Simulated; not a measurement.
# GaHSBr radical: geometry optimisation

Aim: relax GaHSBr radical at this level.

Method: UKS wB97M-V/def2-SVP; program: unnamed code.

### 1 The system as given

SMILES `[SH][Ga][Br]`, 4 atoms, charge 0, spin multiplicity 2.

Atoms are counted from 1 here; the program's logs count them from 0.

Bond lengths: S1–Ga2 2.270 Å, S1–H4 1.366 Å, Ga2–Br3 2.353 Å. Angles: Ga2–S1–H4 90.2°, S1–Ga2–Br3 117.0°.

As a file:

```
S    -0.7218    1.2711   -0.7247
Ga   -0.7577   -0.9429   -0.2230
Br    1.0607   -1.7902    1.0064
H     0.4743    1.4019   -0.0789
```

### 2 Relaxation

input.yaml

```yaml
crystal:
  periodic: [false, false, false]
  atoms:
    - { symbol: S, position_ang: [-0.721847, 1.271076, -0.724725] }
    - { symbol: Ga, position_ang: [-0.757674, -0.94293, -0.222956] }
    - { symbol: Br, position_ang: [1.060705, -1.79021, 1.00643] }
    - { symbol: H, position_ang: [0.474317, 1.401864, -0.078949] }
magnetization:
  spin_polarized: true
  initial_magnetization: 1
basis:
  gaussian: { orbitals: def2-SVP }
hamiltonian:
  xc: { name: wB97M-V }
output:
  forces: true
relax:
  f_tol: 0.003
  max_steps: 120
```

On the command line:

```console
> dft run input.yaml --threads 1 --pin off --max-ram 2560MiB --backend cpu --events-out ev --progress --plain --runs-dir out
```

The log of the run:

```text
Warning: RAYON_NUM_THREADS=1 ignored (pool sized by the plan → 1); use --threads N
The last accepted step is kept in <dir> (removed where the run ends without a failure and the disk answers)
Engine: dft, x86_64-unknown-linux-gnu
Functional definition: wB97M-V
  parameter omega = 0.3/bohr
  parameter cx = 0.15
  parameter cx01 = 1.007
  parameter cx10 = 0.259
  parameter css00 = 0.443
  parameter css04 = -1.437
  parameter css10 = -4.535
  parameter css20 = -3.390
  parameter css43 = 4.278
  parameter cos00 = 1.000
  parameter cos10 = 1.358
  parameter cos20 = 2.924
  parameter cos21 = -8.812
  parameter cos60 = -1.390
  parameter cos61 = 9.142
  parameter b = 6.0
  parameter c = 0.01
  gx(w, u) = 1 - cx + cx01*u + cx10*w
  gss(w, u) = css00 + css04*u^4 + css10*w + css20*w^2 + css43*w^4*u^3
  gos(w, u) = cos00 + cos10*w + (cos20 + cos21*u)*w^2 + (cos60 + cos61*u)*w^6
  exchange = spin_sum(e_x_unif_sr(omega)*gx(b97_w, b97_u_x)) + cx*exact_x_sr(omega) + exact_x_lr(omega)
  correlation = spin_sum(e_c_pw_mod_same_spin*gss(b97_w, b97_u_same))
      + integral(e_c_pw_mod_opposite_spin*gos(b97_w_opposite, b97_u_opposite)) + vv10(b, c)
885 factors; integrals over basis functions are off by at most 2.6e-4 eV
235 factors; integrals over basis functions are off by at most 1.5e-6 eV
mean field evaluation 1: about -133250.5404 eV, gradient 1.5e1 eV
mean field evaluation 2: about -133251.1573 eV, gradient 1.5e1 eV
mean field evaluation 4: about -133251.9074 eV, gradient 6.9e-1 eV
mean field evaluation 8: about -133251.9214 eV, gradient 3.8e-2 eV
mean field evaluation 16: about -133251.9215 eV, gradient 2.8e-4 eV
mean field -133251.92148660 eV, -4896.9177932361 hartree, gradient 3.2e-5 eV, S^2 0.754040; 0 other end points of the search recorded, 0 dependent functions left out
the calculation of the forces begins
reference -133251.92152158 eV, -4896.9177945217 hartree; 42, 41 occupied and 45, 46 virtual orbitals, 885 factors
relax step   1: F+E_penalty+E_count = -133251.92148660 eV  Δ(F+E_penalty+E_count) = +0.000e0 eV  max|allowed force component| = 3.831e-1 eV/Å  Δτ_max = 0.0000 Å  (32 SCF iters, accepted)
these checks for a lower state are left out or cut short: starts, cluster_reference, orbital_swaps, neighbouring_geometries, increment
885 factors; integrals over basis functions are off by at most 2.6e-4 eV
235 factors; integrals over basis functions are off by at most 1.5e-6 eV
mean field -133251.93742482 eV, -4896.9183789550 hartree, gradient 5.7e-5 eV, S^2 0.753513; 0 other end points of the search recorded, 0 dependent functions left out
the calculation of the forces begins
reference -133251.93745967 eV, -4896.9183802358 hartree; 42, 41 occupied and 45, 46 virtual orbitals, 885 factors
relax step   2: F+E_penalty+E_count = -133251.93742482 eV  Δ(F+E_penalty+E_count) = -1.594e-2 eV  max|allowed force component| = 1.247e-1 eV/Å  Δτ_max = 0.0390 Å  (32 SCF iters, accepted)
these checks for a lower state are left out or cut short: starts, cluster_reference, orbital_swaps, neighbouring_geometries, increment
885 factors; integrals over basis functions are off by at most 2.7e-4 eV
235 factors; integrals over basis functions are off by at most 1.5e-6 eV
mean field -133251.93822833 eV, -4896.9184084835 hartree, gradient 5.2e-5 eV, S^2 0.753420; 0 other end points of the search recorded, 0 dependent functions left out
the calculation of the forces begins
reference -133251.93826312 eV, -4896.9184097619 hartree; 42, 41 occupied and 45, 46 virtual orbitals, 885 factors
relax step   3: F+E_penalty+E_count = -133251.93822833 eV  Δ(F+E_penalty+E_count) = -8.035e-4 eV  max|allowed force component| = 4.194e-2 eV/Å  Δτ_max = 0.0237 Å  (33 SCF iters, accepted)
these checks for a lower state are left out or cut short: starts, cluster_reference, orbital_swaps, neighbouring_geometries, increment
885 factors; integrals over basis functions are off by at most 2.7e-4 eV
235 factors; integrals over basis functions are off by at most 1.5e-6 eV
mean field evaluation 32: about -133251.9381 eV, gradient 2.9e-1 eV
mean field -133251.93857254 eV, -4896.9184211327 hartree, gradient 2.5e-5 eV, S^2 0.753422; 0 other end points of the search recorded, 0 dependent functions left out
the calculation of the forces begins
reference -133251.93860735 eV, -4896.9184224121 hartree; 42, 41 occupied and 45, 46 virtual orbitals, 885 factors
relax step   4: F+E_penalty+E_count = -133251.93857254 eV  Δ(F+E_penalty+E_count) = -3.442e-4 eV  max|allowed force component| = 7.340e-3 eV/Å  Δτ_max = 0.0136 Å  (30 SCF iters, accepted)
these checks for a lower state are left out or cut short: starts, cluster_reference, orbital_swaps, neighbouring_geometries, increment
885 factors; integrals over basis functions are off by at most 2.7e-4 eV
235 factors; integrals over basis functions are off by at most 1.5e-6 eV
mean field -133251.93857799 eV, -4896.9184213331 hartree, gradient 1.5e-5 eV, S^2 0.753427; 0 other end points of the search recorded, 0 dependent functions left out
the calculation of the forces begins
reference -133251.93861280 eV, -4896.9184226126 hartree; 42, 41 occupied and 45, 46 virtual orbitals, 885 factors
relax step   5: F+E_penalty+E_count = -133251.93857799 eV  Δ(F+E_penalty+E_count) = -5.452e-6 eV  max|allowed force component| = 1.490e-3 eV/Å  Δτ_max = 0.0012 Å  (25 SCF iters, accepted)
885 factors; integrals over basis functions are off by at most 2.7e-4 eV
235 factors; integrals over basis functions are off by at most 1.5e-6 eV
mean field -133251.93857799 eV, -4896.9184213331 hartree, gradient 1.5e-5 eV, S^2 0.753427; 1 other end points of the search recorded, 0 dependent functions left out
the calculation of the forces begins
reference -133251.93861280 eV, -4896.9184226126 hartree; 42, 41 occupied and 45, 46 virtual orbitals, 885 factors
Total energy: -133251.93861280 eV, -4896.9184226126 hartree
Atom 0 at    -0.709070     1.242209    -0.710805 Å, force     0.000363    -0.000236     0.000190 eV/Å
Atom 1 at    -0.754694    -0.935757    -0.222874 Å, force     0.001490     0.000794     0.000708 eV/Å
Atom 2 at     1.044066    -1.758148     0.989385 Å, force    -0.000764    -0.000730    -0.000296 eV/Å
Atom 3 at     0.475198     1.391496    -0.075906 Å, force    -0.001088     0.000172    -0.000602 eV/Å
Dipole moment:    -0.142065     0.003549    -0.081300 e Å
```

Run time: 94 s. Hardware: 1 thread of Intel Xeon Platinum 8488C (Sapphire Rapids), shared host; peak memory 0.47 GiB.

Energy and force along the way:

| step | energy from step 1 (eV) | largest force component (eV/Å) |
| --- | --- | --- |
| 1 | 0.0000 | 0.3831 |
| 2 | -0.0159 | 0.1247 |
| 3 | -0.0167 | 0.0419 |
| 4 | -0.0171 | 0.0073 |
| 5 | -0.0171 | 0.0015 |

Bonds that changed most:

| bond | before (Å) | after (Å) | change (Å) |
| --- | --- | --- | --- |
| S1–Ga2 | 2.270 | 2.232 | -0.038 |
| Ga2–Br3 | 2.353 | 2.320 | -0.033 |
| S1–H4 | 1.366 | 1.352 | -0.014 |

### 3 Summary of results

| quantity | value |
| --- | --- |
| energy gained | 0.0171 eV |
| root mean square move | 0.027 Å |
| dipole moment | 0.79 D |

**Reading.** Bond lengths: S1–Ga2 2.232 Å, S1–H4 1.352 Å, Ga2–Br3 2.320 Å. Angles: Ga2–S1–H4 91.3°, S1–Ga2–Br3 116.4°. No frequencies were computed here.
